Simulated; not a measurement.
C₃H₇FSi, SMILES C[C@@H]1[SiH2][C@H]1F: vertical energies of changing the electron count, run with the program's Python interface.

`c3h7fsi.xyz`
```text
12

C     1.39410    0.11220    0.51720
C     0.27360    0.07650   -0.46120
Si   -1.44110    0.62810    0.10500
C    -0.76010   -0.98890   -0.39460
F    -1.16380   -1.53840   -1.60050
H     1.11580   -0.27810    1.50260
H     1.76120    1.13620    0.64520
H     2.22700   -0.49440    0.14600
H     0.55460    0.45540   -1.43460
H    -1.33660    1.05430    1.52350
H    -1.93070    1.60420   -0.90020
H    -0.69410   -1.76710    0.35160
```

`ip.py`:
```python
"""Vertical ionisation energy of C3H7FSi."""

import dft as az


def single_point(molecule, charge=0, unpaired=0):
    calc = molecule.calculation().basis(gaussian="6-31G*").functional("PBE")
    if charge:
        calc = calc.charge(charge)
    if unpaired:
        calc = calc.spin("collinear", total=unpaired)
    report = calc.run().report
    if report["published_state_doubts"]:
        print("  doubts:", report["published_state_doubts"])
    return report["free_energy_ev"]


def main() -> None:
    geometry = az.Crystal.molecule_from_extxyz("c3h7fsi.xyz")

    # total-energy differences at one geometry
    parent = single_point(geometry, 0, 0)
    cation = single_point(geometry, 1, 1)
    print(f"E(N)   = {parent:.5f} eV")
    print(f"E(N-1) = {cation:.5f} eV  (1 unpaired)")
    print(f"vertical ionisation energy {cation - parent:.3f} eV")


if __name__ == "__main__":
    main()
```

What does it cost to change the electron count at this fixed geometry?

At this unrelaxed geometry removing an electron costs 8.29 eV.

What the script printed:

Running `python ip.py` prints:
```text
E(N)   = -13805.97584 eV
E(N-1) = -13797.68624 eV  (1 unpaired)
vertical ionisation energy 8.290 eV
```

Total energies depend on the basis set; only differences at equal settings carry meaning. The geometry is a force-field or estimated start, not a minimum of this method, and the basis set is short of its limit. All parts are taken at fixed geometry, without zero-point energy. At an unrelaxed start these energies can be a whole eV from those at the minimum, and a small affinity can change sign. The whole script took 9.5 s on 1 thread of Arm Neoverse V1, with other jobs on the host, peak memory 0.22 GiB.
